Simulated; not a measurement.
A first try at a rigid scan of one bond length of CH3FSiZn, SMILES F[SiH]1[CH2][Zn]1, using the program, Python API.

`scan_ch3fsizn.py`
```python
# -*- coding: utf-8 -*-
import dft
import matplotlib.pyplot as plt
import numpy as np

GEOMETRY = """
F     0.93310   -1.78650   -1.27690
Si    0.12380   -0.95550   -0.00600
C     0.34670    0.89120   -0.18510
Zn    0.09920    0.39670    2.08760
H    -1.30980   -1.26000   -0.04340
H     0.09620    1.22640   -1.19610
H    -0.22800    1.41970    0.57410
"""

ch3fsizn = dft.Crystal.molecule()
for line in GEOMETRY.strip().splitlines():
    symbol, *xyz = line.split()
    ch3fsizn = ch3fsizn.atom(symbol, [float(v) for v in xyz])

symbols = [site.symbol for site in ch3fsizn.cartesian_sites]
start = np.array([site.position_ang for site in ch3fsizn.cartesian_sites])
axis = (start[4] - start[1]) / np.linalg.norm(start[4] - start[1])
moving = [4]
lengths, energies = [1.29, 1.349, 1.407, 1.466, 1.525, 1.583, 1.642, 1.73], []
for length in lengths:
    xyz = start.copy()
    xyz[moving] += (length - np.linalg.norm(start[4] - start[1])) * axis
    point = dft.Crystal.molecule()
    for symbol, place in zip(symbols, xyz):
        point = point.atom(symbol, place.tolist())
    job = point.calculation().functional("CAM-B3LYP")
    data = job.run(threads=1, pin="off").report
    energies.append(data["free_energy_ev"])
    print(f"r = {length:6.3f} A  E = {energies[-1]:.5f} eV  <S^2> = {abs(data['mean_field']['state']['spin_squared']):.3f}")

fit = np.polynomial.Polynomial.fit(lengths, np.array(energies) - min(energies), 4).convert()
roots = [r.real for r in fit.deriv().roots() if abs(r.imag) < 1e-9 and fit.deriv(2)(r.real) > 0]
r_e = min(roots, key=lambda r: abs(r - lengths[int(np.argmin(energies))]))
print(f"minimum of the fit at {r_e:.4f} A, force constant {fit.deriv(2)(r_e):.2f} eV/A^2")
plt.figure(figsize=(4.5, 3))
plt.plot(lengths, np.array(energies) - min(energies), "o-")
plt.xlabel("bond length (A)")
plt.ylabel("E - E(min) (eV)")
plt.tight_layout()
plt.savefig("scan.png", dpi=100)
```

Running `python scan_ch3fsizn.py` prints:
```text
Traceback (most recent call last):
  File "scan_ch3fsizn.py", line 33, in <module>
    data = job.run(threads=1, pin="off").report
           ~~~~~~~^^^^^^^^^^^^^^^^^^^^^^
  ...
dft.RefusalError: crystal.periodic: [false, false, false] — plane waves serve no molecule in free space; run it in a periodic box (the manual's SCF settings, § Molecules in a box). Leave crystal.periodic out and type crystal.lattice, kpoints, scf.occupations.method, an open shell's moments and, for an ion, output.charged_corrections. Or set basis.gaussian
```
(Library frames cut from the traceback.)

Find the fault and give the corrected script.

The fault: no basis is stated. The change:

```diff
--- before
+++ after
@@ -31,3 +31,5 @@
         point = point.atom(symbol, place.tolist())
-    job = point.calculation().functional("CAM-B3LYP")
+    job = point.calculation()
+    job = job.basis(gaussian="def2-SVP")
+    job = job.functional("CAM-B3LYP")
     data = job.run(threads=1, pin="off").report
```

With that change:

```console
$ python scan_ch3fsizn.py
r =  1.290 A  E = -60086.01905 eV  <S^2> = 0.000
r =  1.349 A  E = -60086.27336 eV  <S^2> = 0.000
r =  1.407 A  E = -60086.41404 eV  <S^2> = 0.000
r =  1.466 A  E = -60086.47018 eV  <S^2> = 0.000
r =  1.525 A  E = -60086.45844 eV  <S^2> = 0.000
r =  1.583 A  E = -60086.39640 eV  <S^2> = 0.000
r =  1.642 A  E = -60086.29468 eV  <S^2> = 0.000
r =  1.730 A  E = -60086.09226 eV  <S^2> = 0.000
minimum of the fit at 1.4832 A, force constant 18.00 eV/A^2
```

What to keep in mind:
- Total energies depend on the basis set; only differences at equal settings carry meaning.
- The rest of the molecule is held rigid at a force-field or estimated start geometry, and the basis set is modest; single-reference methods fail as a bond breaks.
- The orbitals are restricted, so S² is zero by construction.
- Finished in 30 s on 1 thread of Arm Neoverse V2 (shared host), peak memory 0.31 GiB.
